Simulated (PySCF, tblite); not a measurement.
# C2H6Br2SeSi2: geometry, infrared bands and NMR shifts

What infrared bands and NMR shifts should C2H6Br2SeSi2 (`Br[Si]1(Br)CC[SiH2][Se]1`) show?

Computed with tblite 0.8.0 and PySCF 2.14.0, with density-fitted response routines of our own, on a single molecule in the gas phase. Atoms are numbered from 0 throughout.

### 1 The molecule as given

13 atoms, charge 0, multiplicity 1; geometry from: force field or distance geometry start.

Bonds of the start (Å): Br0–Si1 2.27, Si1–Br2 2.26, Si1–C3 1.87, C3–C4 1.53, C4–Si5 1.86, Si5–Se6 2.28, Se6–Si1 2.28, C3–H7 1.10, C3–H8 1.11, C4–H9 1.11, C4–H10 1.11, Si5–H11 1.47, Si5–H12 1.47.

### 2 Relaxing the molecule with GFN2-xTB

Job settings and geometry (Å):

```
{"job": {"kind": "relax", "xc": "GFN2-xTB", "basis": "xTB"}, "charge": 0, "multiplicity": 1}
Br     2.937400    -1.245600     0.644600
Si     1.437700     0.457300     0.675900
Br     2.525400     2.410500     0.977800
C      0.468400     0.483200    -0.921000
C     -0.622900    -0.586800    -0.840700
Si    -1.574400    -0.396400     0.751700
Se    -0.048000     0.114100     2.366200
H      0.016800     1.484300    -1.035600
H      1.152600     0.275700    -1.767700
H     -1.318900    -0.477700    -1.704200
H     -0.168600    -1.599500    -0.880100
H     -2.288300    -1.641700     1.080000
H     -2.521400     0.722800     0.635400
```

Launch:

```console
OMP_NUM_THREADS=1 python probes_run.py task.json out
```

This one command runs all jobs of the session in turn.

The program printed:

```text
step      E/eV     max force
  0    -606.02098    1.414
  1    -606.08617    0.553
  2    -606.10531    0.287
  3    -606.11635    0.290
  4    -606.12541    0.238
  5    -606.12971    0.190
  6    -606.13268    0.137
  7    -606.13542    0.158
  8    -606.13796    0.115
  9    -606.13988    0.117
 10    -606.14133    0.089
 11    -606.14246    0.094
 12    -606.14339    0.085
 13    -606.14413    0.071
 14    -606.14463    0.051
 15    -606.14491    0.049
 16    -606.14511    0.038
 17    -606.14530    0.050
 18    -606.14549    0.050
 19    -606.14565    0.033
 20    -606.14576    0.030
 21    -606.14584    0.032
 22    -606.14592    0.033
 23    -606.14602    0.026
 24    -606.14610    0.023
 25    -606.14614    0.016
 26    -606.14616    0.013
 27    -606.14618    0.011
 28    -606.14620    0.012
 29    -606.14623    0.014
 30    -606.14625    0.014
 31    -606.14627    0.012
 32    -606.14628    0.011
 33    -606.14630    0.013
 34    -606.14632    0.017
 35    -606.14634    0.013
 36    -606.14636    0.011
 37    -606.14637    0.011
 38    -606.14640    0.022
 39    -606.14643    0.028
 40    -606.14647    0.023
 41    -606.14650    0.017
 42    -606.14652    0.014
 43    -606.14654    0.011
 44    -606.14655    0.010
```

Relaxation path: (not every step is listed)

| step | energy from step 0 (eV) | largest force (eV/Å) |
| --- | --- | --- |
| 0 | 0.0000 | 1.4138 |
| 1 | -0.0652 | 0.5532 |
| 2 | -0.0843 | 0.2873 |
| 3 | -0.0954 | 0.2900 |
| 4 | -0.1044 | 0.2376 |
| 5 | -0.1087 | 0.1897 |
| 6 | -0.1117 | 0.1366 |
| 7 | -0.1144 | 0.1582 |
| 8 | -0.1170 | 0.1147 |
| 11 | -0.1215 | 0.0944 |
| 14 | -0.1236 | 0.0513 |
| 17 | -0.1243 | 0.0504 |
| 20 | -0.1248 | 0.0301 |
| 23 | -0.1250 | 0.0263 |
| 26 | -0.1252 | 0.0129 |
| 29 | -0.1252 | 0.0139 |
| 32 | -0.1253 | 0.0115 |
| 35 | -0.1254 | 0.0132 |
| 38 | -0.1254 | 0.0220 |
| 39 | -0.1255 | 0.0283 |
| 40 | -0.1255 | 0.0234 |
| 41 | -0.1255 | 0.0171 |
| 42 | -0.1255 | 0.0144 |
| 43 | -0.1256 | 0.0115 |
| 44 | -0.1256 | 0.0100 |

Close pairs (by a distance rule), those that changed most:

```
   bond  before (Å)  after (Å)  change (Å)
 C4–Si5       1.865      1.912      +0.047
 Si1–C3       1.868      1.905      +0.036
Br0–Si1       2.269      2.235      -0.035
Si1–Br2       2.256      2.231      -0.025
Si5–Se6       2.280      2.304      +0.024
  C4–H9       1.114      1.090      -0.024
Si5–H11       1.472      1.455      -0.018
  C3–H8       1.108      1.091      -0.017
```

The end geometry stands in the next job.

### 3 Infrared spectrum with GFN2-xTB

Job settings and geometry (Å):

```
{"job": {"kind": "ir", "xc": "GFN2-xTB", "basis": "xTB"}, "charge": 0, "multiplicity": 1}
Br     3.008573    -1.155948     0.623732
Si     1.459289     0.452006     0.716582
Br     2.567955     2.372040     0.967966
C      0.487551     0.463887    -0.921563
C     -0.632482    -0.567339    -0.855175
Si    -1.666489    -0.404251     0.744702
Se    -0.093664     0.090346     2.354061
H      0.068339     1.459676    -1.078205
H      1.151828     0.260619    -1.762761
H     -1.283298    -0.471490    -1.724687
H     -0.201227    -1.571270    -0.898243
H     -2.289776    -1.660045     1.132613
H     -2.580988     0.732255     0.683249
```

The program printed:

```text
mode    cm-1     km/mol
  1      25.4      0.58
  2      69.6      1.91
  3      80.0      9.15
  4     101.5      8.03
  5     115.2     14.04
  6     165.7      4.03
  7     199.8      5.18
  8     271.9     10.75
  9     323.0     19.21
 10     360.6     34.78
 11     428.1     56.68
 12     451.5     25.80
 13     480.7    152.78
 14     534.9      5.07
 15     632.7    118.56
 16     680.9     73.18
 17     708.3    293.64
 18     744.9    274.87
 19     773.8    129.74
 20     836.6     41.48
 21    1057.0      5.71
 22    1062.4     37.91
 23    1125.3      1.19
 24    1274.2      5.09
 25    1275.9      9.07
 26    1464.7      5.35
 27    1478.6      6.18
 28    2291.7    243.02
 29    2339.0    277.43
 30    2951.6     20.00
 31    2965.8     38.75
 32    2976.3     29.01
 33    2988.2      6.53
```

Which atoms move in the most intense modes:

```
cm⁻¹  km/mol                                   atoms
 481   152.8  Si1 32 %, H11 20 %, H12 14 %, Si5 12 %
 633   118.6                      H12 47 %, H11 28 %
 681    73.2    C4 25 %, Si5 19 %, H10 12 %, H8 10 %
 708   293.6              C3 27 %, Si1 26 %, C4 11 %
 745   274.9                      H12 46 %, H11 43 %
 774   129.7      C3 20 %, H8 20 %, H9 19 %, C4 18 %
2292   243.0                                H12 96 %
2339   277.4                                H11 96 %
```

### 4 Shielding tensors: PBE0/pcSseg-1

Settings changed since step 3:

```diff
@@ -1,2 +1,2 @@
-{"job": {"kind": "ir", "xc": "GFN2-xTB", "basis": "xTB"}, "charge": 0, "multiplicity": 1}
+{"job": {"kind": "nmr", "xc": "PBE0", "basis": "pcSseg-1"}, "charge": 0, "multiplicity": 1}
 Br     3.008573    -1.155948     0.623732
```

Level: GIAO PBE0/pcSseg-1 NMR shielding, non-relativistic, gas phase.

The program printed:

```text
coarse grid: 60016 points
cycle   1  E = -8206.7283100325  dE = -2.691e+00  |g| = 1.211e+00  |ddm| = 3.913e+00
cycle   2  E = -8206.7246992669  dE =  3.611e-03  |g| = 7.078e-01  |ddm| = 9.927e-01
cycle   3  E = -8206.7832581358  dE = -5.856e-02  |g| = 2.472e-01  |ddm| = 7.951e-01
cycle   4  E = -8206.7996792800  dE = -1.642e-02  |g| = 6.028e-02  |ddm| = 3.140e-01
cycle   5  E = -8206.8003695337  dE = -6.903e-04  |g| = 1.174e-02  |ddm| = 7.107e-02
cycle   6  E = -8206.8004052364  dE = -3.570e-05  |g| = 2.964e-03  |ddm| = 1.654e-02
cycle   7  E = -8206.8004073126  dE = -2.076e-06  |g| = 1.004e-03  |ddm| = 4.139e-03
final grid: 117728 points
cycle   8  E = -8206.8004074349  dE =  1.112e-07  |g| = 1.333e-03  |ddm| = 3.490e-03
cycle   9  E = -8206.8004068537  dE =  5.813e-07  |g| = 1.962e-03  |ddm| = 4.003e-03
cycle  10  E = -8206.8004079358  dE = -1.082e-06  |g| = 1.831e-04  |ddm| = 2.427e-03
cycle  11  E = -8206.8004079422  dE = -6.408e-09  |g| = 1.862e-05  |ddm| = 2.007e-04
cycle  12  E = -8206.8004079422  dE = -6.003e-11  |g| = 8.100e-06  |ddm| = 3.202e-05
converged SCF energy = -8206.8004079422

GIAO shielding tensors (ppm)
atom      isotropic    diamagn.    paramagn.     s11        s22        s33       span
  0 Br    2266.864    3124.272    -857.408   1897.693   2163.081   2739.817    842.124
  1 Si     257.974     874.213    -616.239    228.116    246.307    299.500     71.384
  2 Br    2304.393    3123.608    -819.215   1892.911   2270.178   2750.091    857.181
  3 C      154.957     253.368     -98.411    141.954    148.727    174.191     32.237
  4 C      177.366     252.749     -75.383    164.606    178.417    189.076     24.470
  5 Si     357.825     879.110    -521.285    287.402    377.584    408.489    121.087
  6 Se    2133.648    3004.102    -870.455   1707.334   2145.519   2548.089    840.755
  7 H       30.365      31.201      -0.836     25.018     29.793     36.285     11.267
  8 H       29.702      30.119      -0.418     25.137     28.437     35.531     10.394
  9 H       30.292      30.047       0.246     24.297     27.030     39.550     15.253
 10 H       30.481      31.130      -0.649     25.459     28.745     37.239     11.781
 11 H       26.490      28.022      -1.532     21.869     23.730     33.869     12.000
 12 H       26.564      28.278      -1.714     21.832     23.749     34.112     12.281
```

It took 1.9 min on 1 thread of Arm Neoverse N1, shared host; peak memory 1.1 GiB.

Shifts follow as δ = σ(reference) − σ, with reference shieldings (ppm) from runs at the same level and on the same kind of geometry: 1H TMS 31.72, 13C TMS 186.9, 29Si TMS 349.2, 77Se Me2Se 1758, 79Br HBr 2622. The references are single molecules in the gas phase. Atoms listed in one row are averaged.

```
   atoms                                                  environment  σ (ppm)  δ (ppm)
      C3                                         sp3 CH2 bonded to Si    155.0     32.0
      C4                                         sp3 CH2 bonded to Si    177.4      9.6
H11, H12  hydrogen on a silicon bonded to C, Se, in a 5-membered ring    26.53     5.19
  H7, H8                          hydrogen on an sp3 CH2 bonded to Si    30.03     1.68
 H9, H10                          hydrogen on an sp3 CH2 bonded to Si    30.39     1.33
Br0, Br2                                         bromine bonded to Si     2286      336
     Si1          silicon bonded to C, 2 Br, Se, in a 5-membered ring    258.0     91.2
     Si5           silicon bonded to C, Se, 2 H, in a 5-membered ring    357.8     -8.7
     Se6                selenium bonded to 2 Si, in a 5-membered ring     2134     -375
```

Charges from the same density, by scheme (e):

```
   atoms  Mulliken    IAO  Hirshfeld  ESP fit
Br0, Br2     -0.34  -0.24      -0.11    -0.04
     Si1      1.10   0.77       0.29     0.01
      C3     -0.52  -0.53      -0.16    -0.50
      C4     -0.55  -0.53      -0.15    -0.20
     Si5      0.68   0.65       0.32     0.32
     Se6     -0.59  -0.31      -0.12    -0.13
```

Mayer bond orders: Br0–Si1 0.95, Si1–Br2 0.95, Si1–C3 0.91, C3–C4 1.03, C4–Si5 0.92, Si5–Se6 0.89, Se6–Si1 0.99.

Ring of atoms Si1, C3, C4, Si5, Se6: NICS(0) -5.8, NICS(1) -4.0, NICS(1)zz -0.3 ppm (means of both faces).

### 5 Outcome

| quantity | value |
| --- | --- |
| strongest single infrared mode (GFN2-xTB) | 708 cm⁻¹, 294 km/mol |
| zero-point energy (GFN2-xTB) | 47.5 kcal/mol |
| 13C shifts against TMS (PBE0/pcSseg-1) | 32.0, 9.6 ppm |
| 1H shifts against TMS (PBE0/pcSseg-1, means over atoms taken as alike) | 5.19, 1.68, 1.33 ppm |
| 79Br shifts against HBr (PBE0/pcSseg-1, means over atoms taken as alike) | 336 ppm |
| 29Si shifts against TMS (PBE0/pcSseg-1) | 91.2, -8.7 ppm |
| 77Se shifts against Me2Se (PBE0/pcSseg-1) | -375 ppm |

Relaxing lowered the energy by 0.126 eV in 44 steps; the close pair that moved most is C4–Si5, from 1.865 to 1.912 Å. No mode is imaginary among the 33: a minimum at this level. The strongest single mode, at 708 cm⁻¹, is spread over many atoms; the largest shares are those of C3, Si1. GFN2-xTB is a fitted tight-binding method: band positions and strengths are rough. Its intensities can rank the bands wrongly. Spin-orbit coupling is left out, which matters for shieldings and couplings at and beside the heavy atoms.
